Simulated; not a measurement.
# Ca2Hg: a trial structure relaxed

The task: take a trial cell of Ca2Hg to zero force and stress.

Program: an electronic-structure code. Level of theory: DFT PBE, scalar-relativistic, plane waves, PAW. These are calculated values, not measurements.

## (1) The starting structure

It takes space group Fm-3m (No. 225, cubic). The conventional cell has a = 7.131 Å, b = 7.131 Å, c = 7.131 Å, α = 90.00°, β = 90.00°, γ = 90.00°. Ca (site symmetry -43m) is surrounded by 4 Hg at 3.09 Å. Hg (site symmetry m-3m) is surrounded by 8 Ca at 3.09 Å.

Coordinates:

```cif
data_structure
_symmetry_space_group_name_H-M 'P 1'
_symmetry_Int_Tables_number 1
_cell_length_a 5.0424
_cell_length_b 5.0424
_cell_length_c 5.0424
_cell_angle_alpha 60.000
_cell_angle_beta 60.000
_cell_angle_gamma 60.000
_cell_volume 90.65
loop_
_atom_site_label
_atom_site_type_symbol
_atom_site_fract_x
_atom_site_fract_y
_atom_site_fract_z
_atom_site_occupancy
Ca1 Ca 0.25000 0.25000 0.25000 1
Ca2 Ca 0.75000 0.75000 0.75000 1
Hg1 Hg 0.00000 0.00000 0.00000 1
```

A structure generator made this guess: species swapped into a database cell of Li2Te (Fm-3m, No. 225), with Ca on the Li sites and Hg on the Te sites. Lengths come from tabulated atomic sizes and are only a guess.

## (2) Probe: one point on a coarse mesh

Contents of input.yaml:

```yaml
crystal:
  lattice:
    - [0.0, 3.56548157, 3.56548157]
    - [3.56548157, 0.0, 3.56548157]
    - [3.56548157, 3.56548157, 0.0]
  atoms:
    - { symbol: Ca, position: [0.25, 0.25, 0.25] }
    - { symbol: Ca, position: [0.75, 0.75, 0.75] }
    - { symbol: Hg, position: [0.0, 0.0, 0.0] }
basis:
  ecutwfc: 420
kpoints:
  mp_grid: { grid: [4, 4, 4] }
hamiltonian:
  xc: pbe
scf:
  occupations: { method: gaussian, width: 0.1 }
  lower_state_search: "off"
output:
  forces: true
  stress: true
  eigenvalues: true
```

Launch:

```
> dft run input.yaml --threads 1 --pin off --max-ram 2048MiB --backend cpu --events-out ev --progress --plain --runs-dir out
```

Output, cut to the lines that bear on the results:

```text
[...]
SCF converged after 7 iterations
Free energy (F): -17447.912620 eV
[...]
E sigma→0 (E₀):  -17447.901665 eV
Entropy (-TS):   -0.021911 eV (-7.304 meV/atom)
Fermi energy:    8.898962 eV
[...]
--- Forces (eV/Å), atoms counted from 1 ---
  atom   1  Ca     0.00000000     0.00000000    -0.00000000
  atom   2  Ca     0.00000000    -0.00000000    -0.00000000
  atom   3  Hg    -0.00000000     0.00000000     0.00000000
[...]
--- Stress (GPa, compression-positive) ---
        5.239034      -0.000000      -0.000000
       -0.000000       5.239034       0.000000
       -0.000000      -0.000000       5.239034
  P = ⅓ Tr σ = 5.2390 GPa (52.390 kbar)
--- Band table (eV; the first three rows and the last of 8) ---
  k-point 0: bands = ["-106.9492", "-55.3493", "-55.3493", "-55.3493", "-32.6715", "-32.6242", "-13.7630", "-13.7630", "-13.7630", "-13.6096", "-13.6096", "-13.6096", "1.1900", "1.1900", "1.1900", "1.2498", "1.2498", "2.1953", "8.6034", "8.6034", "8.6034", "10.2864", "10.2864", "11.4183"]
[...]
```

Wall time 1.3 s (1 thread of Arm Neoverse V1, shared host); peak memory 0.31 GiB.

From the probe: pressure 5.2 GPa, largest force 0.00 eV/Å, gap on this mesh none (metal). A guess like this is first relaxed loosely on the coarse mesh.

## (3) Rough relaxation on the coarse mesh

input.yaml, as its differences from that of step 2:

```diff
@@ -22 +22,6 @@
   eigenvalues: true
+relax:
+  adjacent_minimum: "off"
+  f_tol: 0.04
+  max_steps: 70
+  cell: { stress_tol: 0.4 }
```

Launch:

```
> dft run input.yaml --threads 1 --pin off --max-ram 2048MiB --backend cpu --events-out ev --progress --plain --runs-dir out
```

Output:

```text
Warning: RAYON_NUM_THREADS=1 ignored (pool sized by the plan → 1); use --threads N
Engine: dft, aarch64-unknown-linux-gnu
Pseudopotentials: kind: paw
Pseudopotential: Ca, paw, valence charge 10, recommended cutoff 420 eV (normal), Ca.paw
Pseudopotential: Hg, paw, valence charge 20, recommended cutoff 420 eV (normal), Hg.paw
Functional definition: PBE
  parameter kappa = 0.804
  parameter beta = 0.06672455060314922
  exchange = pbe_x(kappa = kappa, mu = beta*pi^2/3)
  correlation = pbe_c(beta = beta)
Crystal: 3 atoms, lattice volume = 90.654 Å³
Basis set: ecut = 420 eV, 1807 PW (Γ), exchange–correlation on 72×72×72 points (8 copies of the dense FFT grid, shifted against one another)
Bands: 24, of which v1, the nominal top of the filled ones, is band 20 counted from 1 (19 counted from 0)
Symmetry: 48 space group operations
Space group: Fm-3m (ITA 225), of the structure as read, at distance tolerance 4.5e-5 Å
k-points: 8 of 64
Non-local potential: Ca, projectors of the file, l = 0: 3, l = 1: 2, l = 2: 2
Non-local potential: Hg, projectors of the file, l = 0: 3, l = 1: 2, l = 2: 2, l = 3: 1
PAW form: soft (Blöchl's): semilocal exchange-correlation on the pseudo side does not see the compensation charge
PAW one-centre angular grid: Ca, 110 points (default); XC on 64 Gauss nodes
PAW one-centre angular grid: Hg, 590 points (default); XC on 64 Gauss nodes
Initial density: superposition of atomic densities (neutral atoms: chi_scale 0, normalization atom), corrected by the library's trained network
Initial wavefunctions: pseudopotential atomic-orbital guess
Functional: x = pbe(κ = 0.804, μ = 0.2195149727645171), c = pbe(β = 0.06672455060314922)
SCF iter   1: F=—  HF=-17447.912592 eV  |F-HF|=—  |Δ(HF+E_count)|=         —  Δρ=1.71e-3  dr2=5.39e-3  ethr=1.77e-3  ⟨swp⟩=7.1  Hψ=877  notcnv=0
preconditioner: auto → Kerker (q_TF=auto, 2.381 Å⁻¹)  [metal: Δε(μ)=0.085 eV  Ē_g=7.096 eV  σ=0.100 eV  W_gap=0.45  n_scr=14 (ndim 8)  ℏωp=15.6 eV  f_vac=0.000  D(μ)=4.43/eV (n_scr^D=50)]
SCF iter   2: F=—  HF=-17447.912803 eV  |F-HF|=—  |Δ(HF+E_count)|=   2.11e-4  Δρ=1.05e-3  dr2=2.25e-3  ethr=1.35e-5  ⟨swp⟩=2.0  Hψ=317  notcnv=0
SCF iter   3: F=—  HF=-17447.912648 eV  |F-HF|=—  |Δ(HF+E_count)|=   1.55e-4  Δρ=2.99e-4  dr2=1.24e-4  ethr=5.62e-6  ⟨swp⟩=2.0  Hψ=257  notcnv=0
SCF iter   4: F=—  HF=-17447.912643 eV  |F-HF|=—  |Δ(HF+E_count)|=   4.33e-6  Δρ=9.73e-5  dr2=1.54e-5  ethr=3.10e-7  ⟨swp⟩=2.0  Hψ=255  notcnv=0
SCF iter   5: F=—  HF=-17447.912620 eV  |F-HF|=—  |Δ(HF+E_count)|=   2.29e-5  Δρ=3.55e-5  dr2=2.36e-6  ethr=3.86e-8  ⟨swp⟩=2.0  Hψ=259  notcnv=0
SCF iter   6: F=—  HF=-17447.912620 eV  |F-HF|=—  |Δ(HF+E_count)|=   1.82e-7  Δρ=1.20e-5  dr2=3.28e-7  ethr=5.91e-9  ⟨swp⟩=2.1  Hψ=234  notcnv=0
SCF iter   7: F=-17447.912620 eV  HF=-17447.912620 eV  |F-HF|=2.05e-9  |Δ(HF+E_count)|=   4.79e-9  Δρ=3.81e-6  dr2=1.76e-8  ethr=2.50e-10  ⟨swp⟩=4.4  Hψ=615  notcnv=0
SCF 1 converged in 7 iterations: F = -17447.912620 eV  dr2 = 1.76e-8
relax step   1: F+E_penalty+E_count = -17447.91262031 eV  Δ(F+E_penalty+E_count) = +0.000e0 eV  max|allowed force component| = 1.388e-17 eV/Å  Δτ_max = 0.0000 Å  P = +5.239 GPa  Ω = 90.654 Å³  (7 SCF iters, dr2 threshold 1.00e-7 eV, accepted)
Crystal: 3 atoms, lattice volume = 104.424 Å³
Basis set: ecut = 420 eV, 2085 PW (Γ), exchange–correlation on 72×72×72 points (8 copies of the dense FFT grid, shifted against one another)
Initial density: handed on by an earlier stage of this run
Initial wavefunctions: those handed on with the density
iter 1 solved again at ethr=7.99e-4 eV; its pass at ethr=3.10e-3 eV (dr2=3.20e-1 eV) is discarded
SCF iter   1: F=—  HF=-17448.228739 eV  |F-HF|=—  |Δ(HF+E_count)|=         —  Δρ=1.12e-2  dr2=3.25e-1  ethr=7.99e-4  ⟨swp⟩=1.0  Hψ=1155  notcnv=0
preconditioner: auto → none  [insulator: Δε(μ)=0.182 eV  Ē_g=7.488 eV  σ=0.100 eV  W_gap=0.50  n_scr=14 (ndim 8)  ℏωp=14.5 eV  f_vac=0.004  D(μ)=5.42/eV (n_scr^D=58)  ε∞_Penn≈4.8]
SCF iter   2: F=—  HF=-17448.140197 eV  |F-HF|=—  |Δ(HF+E_count)|=   8.85e-2  Δρ=8.22e-3  dr2=7.90e-2  ethr=7.99e-4  ⟨swp⟩=3.5  Hψ=302  notcnv=0
SCF iter   3: F=—  HF=-17448.118168 eV  |F-HF|=—  |Δ(HF+E_count)|=   2.20e-2  Δρ=1.72e-3  dr2=2.12e-3  ethr=1.98e-4  ⟨swp⟩=2.0  Hψ=333  notcnv=0
SCF iter   4: F=—  HF=-17448.117934 eV  |F-HF|=—  |Δ(HF+E_count)|=   2.33e-4  Δρ=3.87e-4  dr2=1.30e-4  ethr=5.30e-6  ⟨swp⟩=2.0  Hψ=224  notcnv=0
SCF iter   5: F=—  HF=-17448.117945 eV  |F-HF|=—  |Δ(HF+E_count)|=   1.08e-5  Δρ=5.37e-5  dr2=2.22e-6  ethr=3.25e-7  ⟨swp⟩=2.4  Hψ=286  notcnv=0
SCF iter   6: F=-17448.117947 eV  HF=-17448.117947 eV  |F-HF|=1.37e-7  |Δ(HF+E_count)|=   1.94e-6  Δρ=1.36e-5  dr2=1.24e-7  ethr=7.50e-10  ⟨swp⟩=6.5  Hψ=854  notcnv=0
SCF 2 converged in 6 iterations: F = -17448.117947 eV  dr2 = 1.24e-7
relax step   2: F+E_penalty+E_count = -17448.11794737 eV  Δ(F+E_penalty+E_count) = -2.053e-1 eV  max|allowed force component| = 9.021e-17 eV/Å  Δτ_max = 0.0000 Å  P = +0.160 GPa  Ω = 104.424 Å³  energy of the carried Pulay correction = -1.507e-3 eV  (6 SCF iters, dr2 threshold 3.00e-7 eV, accepted)
Initial wavefunctions: pseudopotential atomic-orbital guess (no wavefunctions were taken with the density)
iter 1 solved again at ethr=5.15e-8 eV; its pass at ethr=3.10e-3 eV (dr2=2.06e-5 eV) is discarded
SCF iter   1: F=—  HF=-17448.118581 eV  |F-HF|=—  |Δ(HF+E_count)|=         —  Δρ=2.83e-4  dr2=5.90e-6  ethr=5.15e-8  ⟨swp⟩=3.4  Hψ=1434  notcnv=0
preconditioner: auto → Kerker (q_TF=auto, 2.325 Å⁻¹)  [metal: Δε(μ)=0.018 eV  Ē_g=6.801 eV  σ=0.100 eV  W_gap=0.10  n_scr=14 (ndim 8)  ℏωp=14.5 eV  f_vac=0.001  D(μ)=5.45/eV (n_scr^D=58)]
SCF iter   2: F=—  HF=-17448.119189 eV  |F-HF|=—  |Δ(HF+E_count)|=   6.08e-4  Δρ=1.45e-4  dr2=1.47e-6  ethr=1.47e-8  ⟨swp⟩=2.0  Hψ=212  notcnv=0
SCF iter   3: F=—  HF=-17448.119374 eV  |F-HF|=—  |Δ(HF+E_count)|=   1.85e-4  Δρ=7.07e-6  dr2=1.78e-8  ethr=3.68e-9  ⟨swp⟩=3.0  Hψ=355  notcnv=0
SCF iter   4: F=—  HF=-17448.119374 eV  |F-HF|=—  |Δ(HF+E_count)|=   1.76e-7  Δρ=1.63e-6  dr2=2.61e-9  ethr=4.80e-12  ⟨swp⟩=6.2  Hψ=864  notcnv=0
SCF iter   5: F=-17448.119374 eV  HF=-17448.119374 eV  |F-HF|=1.38e-10  |Δ(HF+E_count)|=   1.02e-8  Δρ=5.18e-7  dr2=4.43e-10  ethr=4.80e-12  ⟨swp⟩=4.0  Hψ=574  notcnv=0
SCF 3 converged in 5 iterations: F = -17448.119374 eV  dr2 = 4.43e-10
relax step   3: F+E_penalty+E_count = -17448.11937416 eV  Δ(F+E_penalty+E_count) = -1.427e-3 eV  max|allowed force component| = 1.295e-16 eV/Å  Δτ_max = 0.0000 Å  P = +0.163 GPa  Ω = 104.424 Å³  stress off target by 1.63e-1 GPa  SCF on the basis re-selected at this cell (its energy is not comparable with the rows above)  (5 SCF iters)
basis re-selected at this cell: Δ(F+E_penalty+E_count) = -1.427e-3 eV, ΔP = +0.004 GPa vs the last step (what re-selecting the basis moved, of the pressure what is left beyond the Pulay correction that the steps carried, after the strain that the cell walked since its last selection, with what the two solves' SCF thresholds leave and, on support functions, any second-order correction that the steps lacked; it is no measure of the basis error at this ecutwfc). This SCF's stress stands 1.63e-1 GPa from its target on what of the cell is left free (relax.cell.stress_tol is 4.00e-1 GPa) and its largest allowed force component is 1.30e-16 eV/Å (relax.f_tol is 4.00e-2 eV/Å): within both
SCF converged after 5 iterations
Free energy (F): -17448.119374 eV
Harris-Foulkes:  -17448.119374 eV  (|F-HF|=1.38e-10)
Internal energy: -17448.092088 eV  (E = F + TS)
E sigma→0 (E₀):  -17448.105731 eV
Entropy (-TS):   -0.027286 eV (-9.095 meV/atom)
Fermi energy:    7.501699 eV
--- Per-component energies (eV) ---
  E_band       = -849.016436
  E_kinetic    = 1157.203222
  E_local      = -5310.977467  (includes V_loc(G=0)·N_el)
  E_nonlocal   = 196.682999
  E_hartree    = 2140.420734
  E_xc         = -494.553159
  E_vxc        = -604.199459  (∫ρ·V_xc dr)
  E_paw        = -11659.433491  (= ΣΔE_a)
  E_vpaw       = -568.568405  (= ΣTr[D̂ρ^β])
  E_aug_tail   = 0.000915  (compensation charges beyond the density's cutoff)
  E_ewald      = -3477.435842
  E_smearing   = -0.027286  (= −TS)
  E_closure    = 0.000000  (closes the sum)
  Σ components = -17448.119374   (vs F -17448.119374, Δ=0.00e0)
--- Forces (eV/Å), atoms counted from 1 ---
  atom   1  Ca     0.00000000     0.00000000     0.00000000
  atom   2  Ca    -0.00000000    -0.00000000    -0.00000000
  atom   3  Hg    -0.00000000     0.00000000     0.00000000
  max |Σ_I F_I| component: 3.70e-17 eV/Å
--- Stress (GPa, compression-positive) ---
        0.163214      -0.000000      -0.000000
       -0.000000       0.163214       0.000000
        0.000000       0.000000       0.163214
  P = ⅓ Tr σ = 0.1632 GPa (1.632 kbar)
--- Band table (eV; the first three rows and the last of 8) ---
  k-point 0: bands = ["-108.1361", "-56.5386", "-56.5386", "-56.5386", "-34.4861", "-34.4611", "-15.5253", "-15.5253", "-15.5253", "-15.4316", "-15.4316", "-15.4316", "0.0216", "0.0216", "0.0216", "0.0960", "0.0960", "1.1627", "7.3056", "7.3056", "7.3056", "8.7454", "8.7454", "9.4320"]
  k-point 1: bands = ["-108.1361", "-56.5386", "-56.5385", "-56.5385", "-34.4823", "-34.4647", "-15.5130", "-15.5120", "-15.5120", "-15.4491", "-15.4458", "-15.4458", "0.0031", "0.0235", "0.0235", "0.1031", "0.1031", "1.5699", "6.1543", "7.4986", "7.4986", "8.8665", "8.8665", "10.3928"]
  k-point 2: bands = ["-108.1361", "-56.5386", "-56.5386", "-56.5386", "-34.4735", "-34.4734", "-15.4858", "-15.4813", "-15.4797", "-15.4797", "-15.4789", "-15.4789", "-0.0188", "0.0247", "0.0247", "0.1110", "0.1110", "2.1338", "5.2283", "7.6945", "7.6945", "9.2185", "9.2185", "9.6369"]
  k-point 7: bands = ["-108.1361", "-56.5386", "-56.5386", "-56.5386", "-34.4734", "-34.4734", "-15.5486", "-15.5443", "-15.4801", "-15.4801", "-15.4176", "-15.4157", "-0.0058", "-0.0058", "0.0378", "0.0937", "0.1284", "2.4549", "6.1384", "6.1384", "7.0096", "8.5298", "9.2063", "9.2063"]
--- Relaxed structure (2 steps of the walk, 2 accepted, 1 SCFs on fresh bases) ---
  F+E_penalty+E_count = -17448.11937416 eV   max|allowed force component| = 1.295e-16 eV/Å   (the final SCF, on the basis selected at the relaxed cell)
  cell:  # Å, volume = 104.4236 Å³
    - [2.0381488131582358e-34, 3.7375715755741874, 3.7375715755741874]
    - [3.7375715755741874, 8.152595252632943e-34, 3.7375715755741874]
    - [3.7375715755741874, 3.7375715755741874, 2.0381488131582354e-34]
  atoms:
    - { symbol: Ca, position: [0.24999999999999997, 0.24999999999999997, 0.24999999999999997] }
    - { symbol: Ca, position: [0.75, 0.75, 0.75] }
    - { symbol: Hg, position: [9.602841550204443e-35, -3.6010655813266676e-34, -2.1606393487960005e-34] }
```

It took 4.2 s on 1 thread of Arm Neoverse V1, shared host; peak memory 0.33 GiB.

Step by step:

```csv
step,energy from step 1 (eV/cell),largest force component (eV/Å),pressure (GPa),volume (Å³)
1,0.0000,0.0000,5.24,90.65
2,-0.2053,0.0000,0.16,104.42
3,-0.2068,0.0000,0.16,104.42
```

Step 1 is the start. Step 3 repeats the geometry before it on a plane-wave basis chosen anew for that cell, so its energy need not be comparable with the rows above.

Lengths and angles in the start's conventional setting:

|  | before | after | change |
| --- | --- | --- | --- |
| a (Å) | 7.131 | 7.475 | +4.8 % |
| b (Å) | 7.131 | 7.475 | +4.8 % |
| c (Å) | 7.131 | 7.475 | +4.8 % |
| volume (Å³/atom) | 30.22 | 34.81 | +15.2 % |
| shortest distance (Å) | 3.088 | 3.237 | +4.8 % |
| space group (0.01 Å) | Fm-3m | Fm-3m | same |

Forces and stress were held to the start's 48 operations: a distortion of lower symmetry was not tested.

[end of part 1 of 2]
